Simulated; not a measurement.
# Li+ + HH (LiH₂+): an exchange reaction of three atoms

How does the energy of Li+ + HH (the system Li + H₂), charge +1 change over two coordinates at once? A grid of runs gives the map.

Computed with an electronic-structure code. Level: RHF/aug-cc-pVTZ.

## 1. The part Li+ alone

The input, input.yaml:

```yaml
crystal:
  periodic: [false, false, false]
  atoms:
    - { symbol: Li, position_ang: [0.0, 0.0, 0.0] }
total_charge: 1
basis:
  gaussian: { orbitals: aug-cc-pVTZ }
hamiltonian:
  xc: hf
```

Run with:

```console
dft run input.yaml --threads 1 --pin off --max-ram 2560MiB --backend cpu --events-out ev --progress --plain --runs-dir out
```

The log of the run:

```text
Warning: RAYON_NUM_THREADS=1 ignored (pool sized by the plan → 1); use --threads N
Engine: dft, aarch64-unknown-linux-gnu
Functional definition: HF
  exchange = exact_x
  correlation = 0
171 factors; their error is unknown
mean field evaluation 1: about -196.9231 eV, gradient 2.4e-2 eV
mean field evaluation 2: about -196.9119 eV, gradient 7.5e-2 eV
mean field evaluation 4: about -196.9119 eV, gradient 7.5e-2 eV
mean field -196.91194479 eV, -7.2363804995 hartree, gradient 2.4e-5 eV, S^2 0.000000; 0 other end points of the search recorded, 0 dependent functions left out
reference -196.91194479 eV, -7.2363804995 hartree; 1, 1 occupied and 45, 45 virtual orbitals, 171 factors
Total energy: -196.91194479 eV, -7.2363804995 hartree
```

Run time: 0.06 s. Hardware: 1 thread of Arm Neoverse V1, shared host; peak memory 0.058 GiB.

## 2. Reference: H₂ by itself

The input, input.yaml:

```yaml
crystal:
  periodic: [false, false, false]
  atoms:
    - { symbol: H, position_ang: [0.0, 0.0, 0.0] }
    - { symbol: H, position_ang: [0.74, 0.0, 0.0] }
basis:
  gaussian: { orbitals: aug-cc-pVTZ }
hamiltonian:
  xc: hf
output:
  forces: true
relax:
  f_tol: 0.003
  max_steps: 120
```

Run with:

```console
dft run input.yaml --threads 1 --pin off --max-ram 2560MiB --backend cpu --events-out ev --progress --plain --runs-dir out
```

The log of the run, cut to the lines that bear on the results:

```text
Warning: RAYON_NUM_THREADS=1 ignored (pool sized by the plan → 1); use --threads N
[...]
[... 1 set-up line as earlier in the session ...]
[...]
128 factors; their error is unknown
[...]
mean field -30.83143373 eV, -1.1330342913 hartree, gradient 1.6e-5 eV, S^2 0.000000; 0 other end points of the search recorded, 0 dependent functions left out
[...]
reference -30.83143373 eV, -1.1330342913 hartree; 1, 1 occupied and 45, 45 virtual orbitals, 128 factors
relax step   1: F+E_penalty+E_count = -30.83143373 eV  Δ(F+E_penalty+E_count) = +0.000e0 eV  max|allowed force component| = 2.128e-1 eV/Å  Δτ_max = 0.0000 Å  (18 SCF iters, accepted)
[...]
relax step   2: F+E_penalty+E_count = -30.83202859 eV  Δ(F+E_penalty+E_count) = -5.949e-4 eV  max|allowed force component| = 2.152e-4 eV/Å  Δτ_max = 0.0028 Å  (16 SCF iters, accepted)
128 factors; their error is unknown
mean field -30.83202859 eV, -1.1330561522 hartree, gradient 1.5e-5 eV, S^2 0.000000; 1 other end points of the search recorded, 0 dependent functions left out
[...]
reference -30.83202859 eV, -1.1330561522 hartree; 1, 1 occupied and 45, 45 virtual orbitals, 128 factors
Total energy: -30.83202859 eV, -1.1330561522 hartree
Atom 0 at     0.002776     0.000000     0.000000 Å, force     0.000215    -0.000000     0.000000 eV/Å
Atom 1 at     0.737224    -0.000000    -0.000000 Å, force    -0.000215     0.000000    -0.000000 eV/Å
Dipole moment:     0.000000    -0.000000     0.000000 e Å
```

Run time: 0.12 s. Hardware: 1 thread of Arm Neoverse V1, shared host; peak memory 0.065 GiB.

The steps of the relaxation:

| step | energy from step 1 (eV) | largest force component (eV/Å) |
| --- | --- | --- |
| 1 | 0.0000 | 0.2128 |
| 2 | -0.0006 | 0.0002 |

The bond:

| bond | before (Å) | after (Å) | change (Å) |
| --- | --- | --- | --- |
| H1–H2 | 0.740 | 0.734 | -0.006 |

## 3. Setting up the map

The axes are (1) distance Li1–H2: 17 values from 1.272 to 2.872 Å; (2) distance H2–H3: 17 values from 0.592 to 2.192 Å.

Nothing else is relaxed (the angle Li1–H2–H3 is fixed at 180 degrees). Energies count from Li with charge +1 far from the relaxed H2 (each part in its own basis). Points are written as (first, second).

Below, 3 of the grid's runs; all are launched alike.

## 4. Grid point (2.140 Å, 0.699 Å)

The input, input.yaml:

```yaml
crystal:
  periodic: [false, false, false]
  atoms:
    - { symbol: Li, position_ang: [-2.14, 0.0, 0.0] }
    - { symbol: H, position_ang: [0.0, 0.0, 0.0] }
    - { symbol: H, position_ang: [0.699, 0.0, 0.0] }
total_charge: 1
basis:
  gaussian: { orbitals: aug-cc-pVTZ }
hamiltonian:
  xc: hf
output:
  forces: true
```

Run with:

```console
dft run input.yaml --threads 1 --pin off --max-ram 2560MiB --backend cpu --events-out ev --progress --plain --runs-dir out
```

The log of the run, cut to the lines that bear on the results:

```text
Warning: RAYON_NUM_THREADS=1 ignored (pool sized by the plan → 1); use --threads N
[...]
[... 1 set-up line as earlier in the session ...]
[...]
299 factors; their error is unknown
[...]
mean field -227.76321238 eV, -8.3701436714 hartree, gradient 8.8e-6 eV, S^2 0.000000; 0 other end points of the search recorded, 0 dependent functions left out
[...]
reference -227.76321238 eV, -8.3701436714 hartree; 2, 2 occupied and 90, 90 virtual orbitals, 299 factors
Total energy: -227.76321238 eV, -8.3701436714 hartree
Atom 0 at    -2.140000     0.000000     0.000000 Å, force     0.014653    -0.000000     0.000000 eV/Å
Atom 1 at     0.000000     0.000000     0.000000 Å, force    -1.566173    -0.000000     0.000000 eV/Å
Atom 2 at     0.699000     0.000000     0.000000 Å, force     1.551520     0.000000    -0.000000 eV/Å
Dipole moment:    -0.846903     0.000000     0.000000 e Å
```

Wall time 0.19 s (1 thread of Arm Neoverse V1, shared host); peak memory 0.085 GiB.

That is −1.9 kJ/mol from the zero.

## 5. Point (2.255 Å, 1.575 Å)

The input, input.yaml:

```yaml
crystal:
  periodic: [false, false, false]
  atoms:
    - { symbol: Li, position_ang: [-2.255, 0.0, 0.0] }
    - { symbol: H, position_ang: [0.0, 0.0, 0.0] }
    - { symbol: H, position_ang: [1.575, 0.0, 0.0] }
total_charge: 1
basis:
  gaussian: { orbitals: aug-cc-pVTZ }
hamiltonian:
  xc: hf
output:
  forces: true
```

Run with:

```console
dft run input.yaml --threads 1 --pin off --max-ram 2560MiB --backend cpu --events-out ev --progress --plain --runs-dir out
```

The log of the run, cut to the lines that bear on the results:

```text
Warning: RAYON_NUM_THREADS=1 ignored (pool sized by the plan → 1); use --threads N
[...]
[... 1 set-up line as earlier in the session ...]
[...]
299 factors; their error is unknown
[...]
mean field -224.03429544 eV, -8.2331085015 hartree, gradient 1.1e-5 eV, S^2 0.000000; 0 other end points of the search recorded, 0 dependent functions left out
[...]
reference -224.03429544 eV, -8.2331085015 hartree; 2, 2 occupied and 90, 90 virtual orbitals, 299 factors
Total energy: -224.03429544 eV, -8.2331085015 hartree
Atom 0 at    -2.255000     0.000000     0.000000 Å, force     0.110801     0.000000     0.000000 eV/Å
Atom 1 at     0.000000     0.000000     0.000000 Å, force     4.430367     0.000000    -0.000000 eV/Å
Atom 2 at     1.575000     0.000000     0.000000 Å, force    -4.541169    -0.000000     0.000000 eV/Å
Dipole moment:    -0.728714     0.000000    -0.000000 e Å
```

It took 0.19 s on 1 thread of Arm Neoverse V1, shared host; peak memory 0.085 GiB.

That is 358 kJ/mol from the zero.

## 6. Grid point (2.872 Å, 1.138 Å)

The input, input.yaml:

```yaml
crystal:
  periodic: [false, false, false]
  atoms:
    - { symbol: Li, position_ang: [-2.872, 0.0, 0.0] }
    - { symbol: H, position_ang: [0.0, 0.0, 0.0] }
    - { symbol: H, position_ang: [1.138, 0.0, 0.0] }
total_charge: 1
basis:
  gaussian: { orbitals: aug-cc-pVTZ }
hamiltonian:
  xc: hf
output:
  forces: true
```

Run with:

```console
dft run input.yaml --threads 1 --pin off --max-ram 2560MiB --backend cpu --events-out ev --progress --plain --runs-dir out
```

The log of the run, cut to the lines that bear on the results:

```text
Warning: RAYON_NUM_THREADS=1 ignored (pool sized by the plan → 1); use --threads N
[...]
[... 1 set-up line as earlier in the session ...]
[...]
299 factors; their error is unknown
[...]
mean field -226.20449079 eV, -8.3128617098 hartree, gradient 1.1e-5 eV, S^2 0.000000; 0 other end points of the search recorded, 0 dependent functions left out
[...]
reference -226.20449079 eV, -8.3128617098 hartree; 2, 2 occupied and 90, 90 virtual orbitals, 299 factors
Total energy: -226.20449079 eV, -8.3128617098 hartree
Atom 0 at    -2.872000     0.000000     0.000000 Å, force     0.060405     0.000000     0.000000 eV/Å
Atom 1 at     0.000000     0.000000     0.000000 Å, force     5.322386    -0.000000    -0.000000 eV/Å
Atom 2 at     1.138000     0.000000     0.000000 Å, force    -5.382791     0.000000     0.000000 eV/Å
Dipole moment:    -1.180192    -0.000000    -0.000000 e Å
```

It took 0.2 s on 1 thread of Arm Neoverse V1, shared host; peak memory 0.085 GiB.

Energy on the map's scale: 149 kJ/mol.

## 7. All points together

289 points were computed. Energies in kJ/mol, from Li with charge +1 far from the relaxed H2 (each part in its own basis); the table lists every other line.

| distance H2–H3 (Å) ↓, distance Li1–H2 (Å) → | 1.272 | 1.379 | 1.536 | 1.719 | 1.922 | 2.140 | 2.373 | 2.617 | 2.872 |
| --- | --- | --- | --- | --- | --- | --- | --- | --- | --- |
| 2.192 | 665 | 627 | 594 | 576 | 570 | 572 | 577 | 583 | 589 |
| 1.937 | 590 | 552 | 519 | 501 | 495 | 496 | 500 | 504 | 509 |
| 1.693 | 501 | 464 | 431 | 413 | 407 | 406 | 409 | 413 | 417 |
| 1.460 | 398 | 362 | 330 | 313 | 306 | 305 | 307 | 310 | 312 |
| 1.242 | 288 | 253 | 223 | 206 | 199 | 197 | 199 | 201 | 203 |
| 1.039 | 180 | 147 | 118 | 102 | 95 | 94 | 95 | 97 | 98 |
| 0.856 | 97 | 65 | 39 | 24 | 18 | 17 | 18 | 19 | 20 |
| 0.699 | 72 | 42 | 17 | 4 | −1 | −2 | −1 | 0 | 1 |
| 0.592 | 117 | 89 | 65 | 53 | 49 | 48 | 49 | 50 | 51 |

On the same grid, largest force on an atom (eV/Å):

```
distance H2–H3 (Å) ↓, distance Li1–H2 (Å) →  1.272  1.379  1.536  1.719  1.922  2.140  2.373  2.617  2.872
                                      2.192    7.2    5.7    4.2    3.3    2.8    2.8    2.8    2.9    2.9
                                      1.937    7.9    6.3    4.9    4.0    3.5    3.4    3.5    3.5    3.6
                                      1.693    8.6    7.0    5.6    4.7    4.3    4.2    4.2    4.2    4.3
                                      1.460    9.2    7.7    6.3    5.5    5.0    4.9    4.9    4.9    5.0
                                      1.242    9.6    8.1    6.8    5.9    5.5    5.3    5.3    5.4    5.4
                                      1.039    9.3    7.8    6.5    5.7    5.2    5.1    5.1    5.1    5.1
                                      0.856    7.4    6.0    4.6    3.8    3.4    3.3    3.3    3.3    3.3
                                      0.699    3.6    2.3    1.4    1.5    1.5    1.6    1.6    1.6    1.6
                                      0.592    8.6    8.7    8.8    8.9    9.0    9.1    9.1    9.1    9.1
```

## 8. Results

| quantity | value |
| --- | --- |
| lowest point | (2.140 Å, 0.699 Å), −1.9 kJ/mol |
| highest computed point | (1.272 Å, 2.192 Å), 667 kJ/mol above the lowest |
| largest force on an atom (eV/Å) | 1.3 at (2.255 Å, 0.774 Å) to 9.6 at (1.272 Å, 1.242 Å); 1.6 at the lowest point |
| time for the whole task | 57 s on 1 thread, shared host |

**Reading.** The lowest computed point is at (2.140 Å, 0.699 Å), −1.9 kJ/mol from Li with charge +1 far from the relaxed H2 (each part in its own basis). The highest computed point, (1.272 Å, 2.192 Å), lies 667 kJ/mol above the lowest. The reference is spin-restricted, so regions with a bond pulled apart lie too high.
